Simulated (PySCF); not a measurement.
# From one method to the next for GaI, part 2 of 2

PySCF 2.14.0; each run moves one setting of the base script, with the edits that it forces.

## 6. CASCI (ROHF)

Edit 4 changes step after the SCF: tda → casci; SCF type: UHF → ROHF; active space: none → 8 electrons in 8 orbitals.

The input, input.py:

```python
from pyscf import gto, scf, mcscf

mol = gto.M(
    atom='Ga 0 0 0; I 0 0 2.515',
    basis='def2-svp',
    ecp={'I': 'def2-svp'},
    charge=0,
    spin=0,
    verbose=4,
)
mf = scf.ROHF(mol)
mf.kernel()
mc = mcscf.CASCI(mf, 8, 8)
mc.kernel()
mc.analyze()
mf.dip_moment()
print('orbital energies (hartree):', mf.mo_energy[..., max(0, mol.nelec[1]-3):mol.nelec[0]+3].round(4))
```

Run with:

```
$ OMP_NUM_THREADS=1 python input.py
```

Standard output:

```text
[... 20 set-up lines left out, the same as in an earlier log ...]
******** <class 'pyscf.scf.rohf.ROHF'> ********
method = ROHF
[... 12 set-up lines left out, the same as in an earlier log ...]
num. doubly occ = 28  num. singly occ = 0
[... 1 set-up line left out, the same as in an earlier log ...]
init E= -2187.17126863181
  HOMO = -0.71024685217207  LUMO = -0.366818389241056  gap/eV = 9.34516
cycle= 1 E= -2218.54041171618  delta_E= -31.4  |g|= 2.25  |ddm|= 5.43
  HOMO = -0.0659812157248875  LUMO = 0.0278611500245575  gap/eV = 2.55358
cycle= 2 E= -2218.21389283543  delta_E= 0.327  |g|= 1.97  |ddm|= 4.17
  HOMO = -0.242949237776649  LUMO = 0.0488377258067761  gap/eV = 7.93993
cycle= 3 E= -2219.63519270135  delta_E= -1.42  |g|= 0.42  |ddm|= 2.24
  HOMO = -0.319631808590488  LUMO = 0.00550767082683836  gap/eV = 8.84750
cycle= 4 E= -2219.71466743053  delta_E= -0.0795  |g|= 0.115  |ddm|= 0.66
  HOMO = -0.321570409050201  LUMO = 0.025317975509913  gap/eV = 9.43931
cycle= 5 E= -2219.71958790001  delta_E= -0.00492  |g|= 0.045  |ddm|= 0.169
  HOMO = -0.325141936131638  LUMO = 0.0290771677385292  gap/eV = 9.63879
cycle= 6 E= -2219.72051175927  delta_E= -0.000924  |g|= 0.0125  |ddm|= 0.0721
  HOMO = -0.325413349583333  LUMO = 0.0288694189019766  gap/eV = 9.64053
cycle= 7 E= -2219.72068045153  delta_E= -0.000169  |g|= 0.00417  |ddm|= 0.0335
  HOMO = -0.324841796457725  LUMO = 0.0291474121761388  gap/eV = 9.63254
cycle= 8 E= -2219.72070423047  delta_E= -2.38e-05  |g|= 0.00134  |ddm|= 0.013
  HOMO = -0.324861265558596  LUMO = 0.0290016744857685  gap/eV = 9.62910
cycle= 9 E= -2219.72070667508  delta_E= -2.44e-06  |g|= 0.000268  |ddm|= 0.00422
  HOMO = -0.324793312834614  LUMO = 0.0290416687709164  gap/eV = 9.62834
cycle= 10 E= -2219.72070675867  delta_E= -8.36e-08  |g|= 4.04e-05  |ddm|= 0.000837
  HOMO = -0.324794416616089  LUMO = 0.0290415267888968  gap/eV = 9.62837
cycle= 11 E= -2219.72070675988  delta_E= -1.21e-09  |g|= 6.85e-06  |ddm|= 0.000101
  HOMO = -0.324793974160353  LUMO = 0.0290410389969762  gap/eV = 9.62834
cycle= 12 E= -2219.72070675991  delta_E= -2.73e-11  |g|= 8.97e-07  |ddm|= 1.84e-05
  HOMO = -0.324793993533724  LUMO = 0.0290409234021639  gap/eV = 9.62834
Extra cycle  E= -2219.72070675991  delta_E= -9.09e-13  |g|= 3.33e-07  |ddm|= 2.34e-06
converged SCF energy = -2219.72070675991

******** <class 'pyscf.mcscf.casci.CASCI'> ********
CAS (4e+4e, 8o), ncore = 24, nvir = 26
natorb = False
canonicalization = True
sorting_mo_energy = False
******** <class 'pyscf.fci.direct_spin1.FCISolver'> ********
max. cycles = 200
conv_tol = 1e-08
davidson only = False
linear dependence = 1e-12
level shift = 0.001
max iter space = 12
nroots = 1
pspace_size = 400
spin = None
Density matrix diagonal elements [1.97999906 1.99266656 1.99266656 1.96034462 0.02810089 0.02810089
 0.01432617 0.00379525]
CASCI converged
CASCI E = -2219.74143615713  E(CI) = -10.7413310976563  S^2 = 0.0000000
Natural occ [1.99329645 1.99329645 1.99225876 1.94873269 0.02747099 0.02747099
 0.01469485 0.00277881]
Natural orbital (expansion on meta-Lowdin AOs) in CAS space
               #1        #2        #3        #4        #5
0 Ga 1s          0.00000   0.00000  -0.00109  -0.00250   0.00000
0 Ga 2s          0.00000   0.00000  -0.00485  -0.01109  -0.00000
0 Ga 3s         -0.00000  -0.00000   0.02954   0.06957   0.00000
0 Ga 4s         -0.00000  -0.00000   0.42215   0.85742  -0.00000
0 Ga 5s         -0.00000  -0.00000   0.03565   0.03415   0.00000
0 Ga 2px         0.00010   0.00005  -0.00000   0.00000   0.00030
0 Ga 2py        -0.00005   0.00010   0.00000  -0.00000  -0.00014
0 Ga 2pz         0.00000  -0.00000   0.00002  -0.00015   0.00000
0 Ga 3px        -0.00187  -0.00088  -0.00000   0.00000  -0.00531
0 Ga 3py         0.00088  -0.00187   0.00000   0.00000   0.00247
0 Ga 3pz         0.00000  -0.00000  -0.00346   0.00166   0.00000
0 Ga 4px         0.31999   0.15041   0.00000  -0.00000   0.82450
0 Ga 4py        -0.15041   0.31999   0.00000   0.00000  -0.38339
0 Ga 4pz        -0.00000  -0.00000   0.47950  -0.42766  -0.00000
0 Ga 5px         0.08389   0.03943   0.00000   0.00000   0.15476
0 Ga 5py        -0.03943   0.08389  -0.00000  -0.00000  -0.07196
0 Ga 5pz        -0.00000   0.00000  -0.00954  -0.00665  -0.00000
0 Ga 3dxy       -0.00000  -0.00000  -0.00000  -0.00000   0.00000
0 Ga 3dyz        0.00307  -0.00653   0.00000   0.00000   0.00050
0 Ga 3dz^2      -0.00000   0.00000  -0.01812   0.00282   0.00000
0 Ga 3dxz       -0.00653  -0.00307  -0.00000   0.00000  -0.00107
0 Ga 3dx2-y2     0.00000  -0.00000  -0.00000  -0.00000   0.00000
0 Ga 4dxy       -0.00000   0.00000   0.00000   0.00000  -0.00000
0 Ga 4dyz       -0.03119   0.06636   0.00000   0.00000   0.00480
0 Ga 4dz^2      -0.00000  -0.00000   0.12122  -0.05080   0.00000
0 Ga 4dxz        0.06636   0.03119   0.00000  -0.00000  -0.01031
0 Ga 4dx2-y2     0.00000  -0.00000  -0.00000  -0.00000   0.00000
0 Ga 5dxy        0.00000   0.00000   0.00000   0.00000  -0.00000
0 Ga 5dyz       -0.06292   0.13386   0.00000   0.00000   0.01656
0 Ga 5dz^2      -0.00000  -0.00000   0.19574  -0.07742   0.00000
0 Ga 5dxz        0.13386   0.06292   0.00000   0.00000  -0.03561
0 Ga 5dx2-y2     0.00000   0.00000   0.00000  -0.00000   0.00000
1 I 4s          -0.00000  -0.00000  -0.00637  -0.00253  -0.00000
1 I 5s           0.00000  -0.00000   0.28408   0.07272  -0.00000
1 I 6s          -0.00000  -0.00000   0.13681  -0.06139  -0.00000
1 I 7s           0.00000   0.00000  -0.12339   0.03165   0.00000
1 I 4px         -0.00000  -0.00000   0.03606   0.03646  -0.00000
1 I 4py         -0.10907  -0.05127  -0.00000   0.00000   0.00907
1 I 4pz         -0.05127   0.10907   0.00000   0.00000   0.00422
1 I 5px         -0.00000  -0.00000   0.22694  -0.07227   0.00000
1 I 5py          0.04123   0.01938   0.00000  -0.00000  -0.01266
1 I 5pz          0.01938  -0.04123  -0.00000  -0.00000  -0.00588
1 I 6px         -0.00000  -0.00000   0.18834  -0.04900   0.00000
1 I 6py         -0.82030  -0.38557  -0.00000   0.00000   0.33166
1 I 6pz         -0.38557   0.82030   0.00000   0.00000   0.15422
1 I 7px          0.00000   0.00000  -0.57508   0.21608  -0.00000
1 I 7py          0.01672   0.00786   0.00000  -0.00000   0.03236
1 I 7pz         -0.00786   0.01672  -0.00000   0.00000  -0.01505
1 I 4dxy        -0.00915   0.01947   0.00000   0.00000  -0.02923
1 I 4dyz         0.00000  -0.00000   0.04724   0.03410  -0.00000
1 I 4dz^2        0.01947   0.00915   0.00000  -0.00000   0.06285
1 I 4dxz        -0.00000  -0.00000  -0.00000  -0.00000   0.00000
1 I 4dx2-y2     -0.00000  -0.00000   0.00000   0.00000  -0.00000
1 I 5dxy        -0.00466   0.00992  -0.00000  -0.00000  -0.01985
1 I 5dyz        -0.00000  -0.00000   0.01887  -0.01744   0.00000
1 I 5dz^2       -0.00992  -0.00466   0.00000   0.00000  -0.04269
1 I 5dxz        -0.00000  -0.00000   0.00000   0.00000  -0.00000
1 I 5dx2-y2     -0.00000   0.00000   0.00000   0.00000   0.00000
               #6        #7        #8
0 Ga 1s         -0.00000  -0.00054   0.00045
0 Ga 2s          0.00000  -0.00007  -0.00285
0 Ga 3s         -0.00000   0.00253   0.01192
0 Ga 4s          0.00000   0.13356  -0.00744
0 Ga 5s         -0.00000  -0.23388   0.92136
0 Ga 2px         0.00014  -0.00000   0.00000
0 Ga 2py         0.00030   0.00000  -0.00000
0 Ga 2pz         0.00000   0.00032   0.00003
0 Ga 3px        -0.00247  -0.00000  -0.00000
0 Ga 3py        -0.00531   0.00000  -0.00000
0 Ga 3pz         0.00000  -0.00462   0.00011
0 Ga 4px         0.38339   0.00000   0.00000
0 Ga 4py         0.82450  -0.00000   0.00000
0 Ga 4pz         0.00000   0.64686   0.14556
0 Ga 5px         0.07196   0.00000   0.00000
0 Ga 5py         0.15476  -0.00000   0.00000
0 Ga 5pz         0.00000   0.27858   0.19218
0 Ga 3dxy       -0.00000   0.00000  -0.00000
0 Ga 3dyz       -0.00107   0.00000  -0.00000
0 Ga 3dz^2       0.00000   0.00405   0.00232
0 Ga 3dxz       -0.00050  -0.00000  -0.00000
0 Ga 3dx2-y2    -0.00000  -0.00000   0.00000
0 Ga 4dxy        0.00000  -0.00000   0.00000
0 Ga 4dyz       -0.01031   0.00000  -0.00000
0 Ga 4dz^2      -0.00000  -0.10031  -0.09648
0 Ga 4dxz       -0.00480   0.00000  -0.00000
0 Ga 4dx2-y2    -0.00000   0.00000  -0.00000
0 Ga 5dxy        0.00000  -0.00000   0.00000
0 Ga 5dyz       -0.03561   0.00000   0.00000
0 Ga 5dz^2      -0.00000  -0.17466  -0.17488
0 Ga 5dxz       -0.01656   0.00000  -0.00000
0 Ga 5dx2-y2    -0.00000   0.00000  -0.00000
1 I 4s          -0.00000  -0.00441  -0.00093
1 I 5s           0.00000   0.18063   0.01933
1 I 6s           0.00000  -0.03605  -0.10164
1 I 7s          -0.00000   0.06830   0.15099
1 I 4px         -0.00000   0.01074   0.02751
1 I 4py          0.00422  -0.00000  -0.00000
1 I 4pz         -0.00907   0.00000   0.00000
1 I 5px         -0.00000  -0.10054  -0.01632
1 I 5py         -0.00588   0.00000   0.00000
1 I 5pz          0.01266  -0.00000  -0.00000
1 I 6px         -0.00000  -0.00931   0.03563
1 I 6py          0.15422   0.00000   0.00000
1 I 6pz         -0.33166   0.00000  -0.00000
1 I 7px          0.00000   0.56601   0.04803
1 I 7py          0.01505   0.00000   0.00000
1 I 7pz          0.03236   0.00000   0.00000
1 I 4dxy         0.06285  -0.00000   0.00000
1 I 4dyz         0.00000   0.09652  -0.06955
1 I 4dz^2        0.02923   0.00000   0.00000
1 I 4dxz         0.00000  -0.00000  -0.00000
1 I 4dx2-y2      0.00000  -0.00000   0.00000
1 I 5dxy         0.04269  -0.00000   0.00000
1 I 5dyz        -0.00000  -0.11053   0.09970
1 I 5dz^2       -0.01985   0.00000  -0.00000
1 I 5dxz        -0.00000   0.00000   0.00000
1 I 5dx2-y2     -0.00000  -0.00000   0.00000
<mo_coeff-mcscf|mo_coeff-hf>  1      1        1.00000000
<mo_coeff-mcscf|mo_coeff-hf>  2      2        0.99999998
<mo_coeff-mcscf|mo_coeff-hf>  3      4        0.98093656
<mo_coeff-mcscf|mo_coeff-hf>  4      3        0.98093656
<mo_coeff-mcscf|mo_coeff-hf>  5      5        0.99999998
<mo_coeff-mcscf|mo_coeff-hf>  6      6        0.99999975
<mo_coeff-mcscf|mo_coeff-hf>  7      7        0.99999936
<mo_coeff-mcscf|mo_coeff-hf>  8      8        0.99999966
<mo_coeff-mcscf|mo_coeff-hf>  9      9        0.97966666
<mo_coeff-mcscf|mo_coeff-hf>  10     10       0.97966666
<mo_coeff-mcscf|mo_coeff-hf>  11     11      -0.62880516
<mo_coeff-mcscf|mo_coeff-hf>  11     12       0.77756272
<mo_coeff-mcscf|mo_coeff-hf>  12     11       0.77756272
<mo_coeff-mcscf|mo_coeff-hf>  12     12       0.62880516
<mo_coeff-mcscf|mo_coeff-hf>  13     13       0.99999918
<mo_coeff-mcscf|mo_coeff-hf>  14     14       0.99999989
<mo_coeff-mcscf|mo_coeff-hf>  15     16       0.99710967
<mo_coeff-mcscf|mo_coeff-hf>  16     15       0.99710967
<mo_coeff-mcscf|mo_coeff-hf>  17     17       0.99999105
<mo_coeff-mcscf|mo_coeff-hf>  18     18       0.99999105
<mo_coeff-mcscf|mo_coeff-hf>  19     19       0.99532493
<mo_coeff-mcscf|mo_coeff-hf>  20     20       0.99532493
<mo_coeff-mcscf|mo_coeff-hf>  21     21       0.99999978
<mo_coeff-mcscf|mo_coeff-hf>  22     22      -0.58532801
<mo_coeff-mcscf|mo_coeff-hf>  22     23       0.81079642
<mo_coeff-mcscf|mo_coeff-hf>  23     22       0.81079642
<mo_coeff-mcscf|mo_coeff-hf>  23     23       0.58532801
<mo_coeff-mcscf|mo_coeff-hf>  24     24       0.99999996
<mo_coeff-mcscf|mo_coeff-hf>  25     25       1.00000000
<mo_coeff-mcscf|mo_coeff-hf>  26     26       1.00000000
<mo_coeff-mcscf|mo_coeff-hf>  27     27       1.00000000
<mo_coeff-mcscf|mo_coeff-hf>  28     28       1.00000000
<mo_coeff-mcscf|mo_coeff-hf>  29     29       1.00000000
<mo_coeff-mcscf|mo_coeff-hf>  30     30       1.00000000
<mo_coeff-mcscf|mo_coeff-hf>  31     31       1.00000000
<mo_coeff-mcscf|mo_coeff-hf>  32     32       1.00000000
<mo_coeff-mcscf|mo_coeff-hf>  33     33       0.99995010
<mo_coeff-mcscf|mo_coeff-hf>  34     34       0.90085593
<mo_coeff-mcscf|mo_coeff-hf>  34     35      -0.43343290
<mo_coeff-mcscf|mo_coeff-hf>  35     34       0.43343290
<mo_coeff-mcscf|mo_coeff-hf>  35     35       0.90085593
<mo_coeff-mcscf|mo_coeff-hf>  36     36      -0.63369799
<mo_coeff-mcscf|mo_coeff-hf>  36     37       0.77317227
<mo_coeff-mcscf|mo_coeff-hf>  37     36       0.77317227
<mo_coeff-mcscf|mo_coeff-hf>  37     37       0.63369799
<mo_coeff-mcscf|mo_coeff-hf>  38     38       0.99986071
<mo_coeff-mcscf|mo_coeff-hf>  39     40       0.97250007
<mo_coeff-mcscf|mo_coeff-hf>  40     39       0.97250007
<mo_coeff-mcscf|mo_coeff-hf>  41     41       0.99990720
<mo_coeff-mcscf|mo_coeff-hf>  42     42       0.96551168
<mo_coeff-mcscf|mo_coeff-hf>  43     43       0.96551168
<mo_coeff-mcscf|mo_coeff-hf>  44     44       0.99935630
<mo_coeff-mcscf|mo_coeff-hf>  45     45       0.99935630
<mo_coeff-mcscf|mo_coeff-hf>  46     46       0.99993666
<mo_coeff-mcscf|mo_coeff-hf>  47     48       0.97927404
<mo_coeff-mcscf|mo_coeff-hf>  48     47       0.97927404
<mo_coeff-mcscf|mo_coeff-hf>  49     49       0.99997246
<mo_coeff-mcscf|mo_coeff-hf>  50     50       0.98597627
<mo_coeff-mcscf|mo_coeff-hf>  51     51       0.98597627
<mo_coeff-mcscf|mo_coeff-hf>  52     52      -0.51605699
<mo_coeff-mcscf|mo_coeff-hf>  52     53       0.85655394
<mo_coeff-mcscf|mo_coeff-hf>  53     52       0.85655394
<mo_coeff-mcscf|mo_coeff-hf>  53     53       0.51605699
<mo_coeff-mcscf|mo_coeff-hf>  54     54       0.99999974
<mo_coeff-mcscf|mo_coeff-hf>  55     55       0.55830586
<mo_coeff-mcscf|mo_coeff-hf>  55     56       0.82963520
<mo_coeff-mcscf|mo_coeff-hf>  56     55       0.82963520
<mo_coeff-mcscf|mo_coeff-hf>  56     56      -0.55830586
<mo_coeff-mcscf|mo_coeff-hf>  57     57       1.00000000
<mo_coeff-mcscf|mo_coeff-hf>  58     58       1.00000000
** Largest CI components **
  [alpha occ-orbitals] [beta occ-orbitals]            CI coefficient
  [0 1 2 3]            [0 1 2 3]                       0.980946399012
 ** Mulliken pop on meta-lowdin orthogonal AOs  **
 ** Mulliken pop  **
pop of  0 Ga 1s           2.00000
pop of  0 Ga 2s           1.99997
pop of  0 Ga 3s           1.99893
pop of  0 Ga 4s           1.91109
pop of  0 Ga 5s           0.01024
pop of  0 Ga 2px          2.00000
pop of  0 Ga 2py          2.00000
pop of  0 Ga 2pz          2.00000
pop of  0 Ga 3px          1.99989
pop of  0 Ga 3py          1.99989
pop of  0 Ga 3pz          1.99989
pop of  0 Ga 4px          0.27712
pop of  0 Ga 4py          0.27712
pop of  0 Ga 4pz          0.97196
pop of  0 Ga 5px          0.01816
pop of  0 Ga 5py          0.01816
pop of  0 Ga 5pz          0.00957
pop of  0 Ga 3dxy         1.99996
pop of  0 Ga 3dyz         1.99992
pop of  0 Ga 3dz^2        1.99970
pop of  0 Ga 3dxz         1.99992
pop of  0 Ga 3dx2-y2      1.99996
pop of  0 Ga 4dxy         0.00000
pop of  0 Ga 4dyz         0.01255
pop of  0 Ga 4dz^2        0.04152
pop of  0 Ga 4dxz         0.01255
pop of  0 Ga 4dx2-y2      0.00006
pop of  0 Ga 5dxy         0.00003
pop of  0 Ga 5dyz         0.05381
pop of  0 Ga 5dz^2        0.10566
pop of  0 Ga 5dxz         0.05381
pop of  0 Ga 5dx2-y2      0.00054
pop of  1 I 4s            1.78263
pop of  1 I 5s            1.89459
pop of  1 I 6s            0.11601
pop of  1 I 7s            0.20123
pop of  1 I 4px           0.03344
pop of  1 I 4py           0.42112
pop of  1 I 4pz           0.42112
pop of  1 I 5px           1.82000
pop of  1 I 5py           1.61132
pop of  1 I 5pz           1.61132
pop of  1 I 6px           0.24835
pop of  1 I 6py           1.64204
pop of  1 I 6pz           1.64204
pop of  1 I 7px           0.84835
pop of  1 I 7py           0.00142
pop of  1 I 7pz           0.00142
pop of  1 I 4dxy          1.76509
pop of  1 I 4dyz          1.77055
pop of  1 I 4dz^2         1.76509
pop of  1 I 4dxz          1.76528
pop of  1 I 4dx2-y2       1.99816
pop of  1 I 5dxy          0.21833
pop of  1 I 5dyz          0.19480
pop of  1 I 5dz^2         0.21833
pop of  1 I 5dxz          0.23415
pop of  1 I 5dx2-y2       0.00184
 ** Mulliken atomic charges  **
charge of    0Ga =     -0.77199
charge of    1I =      0.77199
Mulliken spin population analysis on meta-Lowdin AOs:
 ** Mulliken pop on meta-lowdin orthogonal AOs  **
 ** Mulliken pop  **
pop of  0 Ga 1s           0.00000
pop of  0 Ga 2s           0.00000
pop of  0 Ga 3s           0.00000
pop of  0 Ga 4s          -0.00000
pop of  0 Ga 5s          -0.00000
pop of  0 Ga 2px          0.00000
pop of  0 Ga 2py         -0.00000
pop of  0 Ga 2pz         -0.00000
pop of  0 Ga 3px          0.00000
pop of  0 Ga 3py          0.00000
pop of  0 Ga 3pz         -0.00000
pop of  0 Ga 4px         -0.00000
pop of  0 Ga 4py         -0.00000
pop of  0 Ga 4pz          0.00000
pop of  0 Ga 5px         -0.00000
pop of  0 Ga 5py          0.00000
pop of  0 Ga 5pz          0.00000
pop of  0 Ga 3dxy        -0.00000
pop of  0 Ga 3dyz        -0.00000
pop of  0 Ga 3dz^2        0.00000
pop of  0 Ga 3dxz         0.00000
pop of  0 Ga 3dx2-y2      0.00000
pop of  0 Ga 4dxy         0.00000
pop of  0 Ga 4dyz         0.00000
pop of  0 Ga 4dz^2       -0.00000
pop of  0 Ga 4dxz         0.00000
pop of  0 Ga 4dx2-y2      0.00000
pop of  0 Ga 5dxy        -0.00000
pop of  0 Ga 5dyz         0.00000
pop of  0 Ga 5dz^2       -0.00000
pop of  0 Ga 5dxz        -0.00000
pop of  0 Ga 5dx2-y2     -0.00000
pop of  1 I 4s            0.00000
pop of  1 I 5s            0.00000
pop of  1 I 6s            0.00000
pop of  1 I 7s            0.00000
pop of  1 I 4px           0.00000
pop of  1 I 4py          -0.00000
pop of  1 I 4pz          -0.00000
pop of  1 I 5px           0.00000
pop of  1 I 5py          -0.00000
pop of  1 I 5pz           0.00000
pop of  1 I 6px           0.00000
pop of  1 I 6py           0.00000
pop of  1 I 6pz           0.00000
pop of  1 I 7px          -0.00000
pop of  1 I 7py           0.00000
pop of  1 I 7pz           0.00000
pop of  1 I 4dxy         -0.00000
pop of  1 I 4dyz          0.00000
pop of  1 I 4dz^2        -0.00000
pop of  1 I 4dxz         -0.00000
pop of  1 I 4dx2-y2      -0.00000
pop of  1 I 5dxy         -0.00000
pop of  1 I 5dyz          0.00000
pop of  1 I 5dz^2        -0.00000
pop of  1 I 5dxz         -0.00000
pop of  1 I 5dx2-y2       0.00000
 ** Mulliken atomic charges  **
charge of    0Ga =     31.00000
charge of    1I =     25.00000
spop of 0 Ga 1s         0.00000
spop of 0 Ga 2s         0.00000
spop of 0 Ga 3s         0.00000
spop of 0 Ga 4s        -0.00000
spop of 0 Ga 5s        -0.00000
spop of 0 Ga 2px        0.00000
spop of 0 Ga 2py       -0.00000
spop of 0 Ga 2pz       -0.00000
spop of 0 Ga 3px        0.00000
spop of 0 Ga 3py        0.00000
spop of 0 Ga 3pz       -0.00000
spop of 0 Ga 4px       -0.00000
spop of 0 Ga 4py       -0.00000
spop of 0 Ga 4pz        0.00000
spop of 0 Ga 5px       -0.00000
spop of 0 Ga 5py        0.00000
spop of 0 Ga 5pz        0.00000
spop of 0 Ga 3dxy      -0.00000
spop of 0 Ga 3dyz      -0.00000
spop of 0 Ga 3dz^2      0.00000
spop of 0 Ga 3dxz       0.00000
spop of 0 Ga 3dx2-y2    0.00000
spop of 0 Ga 4dxy       0.00000
spop of 0 Ga 4dyz       0.00000
spop of 0 Ga 4dz^2     -0.00000
spop of 0 Ga 4dxz       0.00000
spop of 0 Ga 4dx2-y2    0.00000
spop of 0 Ga 5dxy      -0.00000
spop of 0 Ga 5dyz       0.00000
spop of 0 Ga 5dz^2     -0.00000
spop of 0 Ga 5dxz      -0.00000
spop of 0 Ga 5dx2-y2   -0.00000
spop of 1 I 4s          0.00000
spop of 1 I 5s          0.00000
spop of 1 I 6s          0.00000
spop of 1 I 7s          0.00000
spop of 1 I 4px         0.00000
spop of 1 I 4py        -0.00000
spop of 1 I 4pz        -0.00000
spop of 1 I 5px         0.00000
spop of 1 I 5py        -0.00000
spop of 1 I 5pz         0.00000
spop of 1 I 6px         0.00000
spop of 1 I 6py         0.00000
spop of 1 I 6pz         0.00000
spop of 1 I 7px        -0.00000
spop of 1 I 7py         0.00000
spop of 1 I 7pz         0.00000
spop of 1 I 4dxy       -0.00000
spop of 1 I 4dyz        0.00000
spop of 1 I 4dz^2      -0.00000
spop of 1 I 4dxz       -0.00000
spop of 1 I 4dx2-y2    -0.00000
spop of 1 I 5dxy       -0.00000
spop of 1 I 5dyz        0.00000
spop of 1 I 5dz^2      -0.00000
spop of 1 I 5dxz       -0.00000
spop of 1 I 5dx2-y2     0.00000
Mulliken atomic spins:
spin of  0Ga =      0.00000
spin of  1I =      0.00000
Dipole moment(X, Y, Z, Debye): -0.00000, -0.00000, -2.09750
orbital energies (hartree): [-0.3697 -0.3697 -0.3248  0.029   0.029   0.1174]
```

It took 1 s on 1 thread of Intel Xeon 6975P-C, shared host.

Outcome: E(SCF) = -2219.720707 Eh (no change), 12 cycles, E(CAS) − E(SCF) = -0.02073 Eh, μ = 2.10 D (of the SCF density).

Natural occupations of the active orbitals: 1.99, 1.99, 1.99, 1.95, 0.03, 0.03, 0.01, 0.00. All lie within 0.1 of a whole number.

## 7. Comparison

The summary covers parts 1 to 2.

| run | E(SCF) (hartree) | from base (eV) | cycles | gap (eV) | SCF dipole (D) | after the SCF |
| --- | --- | --- | --- | --- | --- | --- |
| base | -2219.720707 | 0 | 12 | 9.63 | 2.10 | lowest root found 2.47 eV |
| number of roots 2 | -2219.720707 | 0.0000 | 12 | 9.63 | 2.10 | lowest root found 2.47 eV |
| olyp (UKS) | -2223.205889 | not comparable | 12 | 3.56 | 1.67 | n/a |
| SCF alone | -2219.720707 | 0.0000 | 12 | 9.63 | 2.10 | n/a |
| CASCI (ROHF) | -2219.720707 | 0.0000 | 12 | n/a | 2.10 | CASCI correlation -0.564 eV |

Wall time on 1 thread of Intel Xeon 6975P-C, shared host, start-up included: base 2.3 s; number of roots 2 2 s; olyp (UKS) 2.8 s; SCF alone 0.77 s; CASCI (ROHF) 1 s.

What this shows: Total energies of different functionals can't be compared with each other; differences within one functional can.
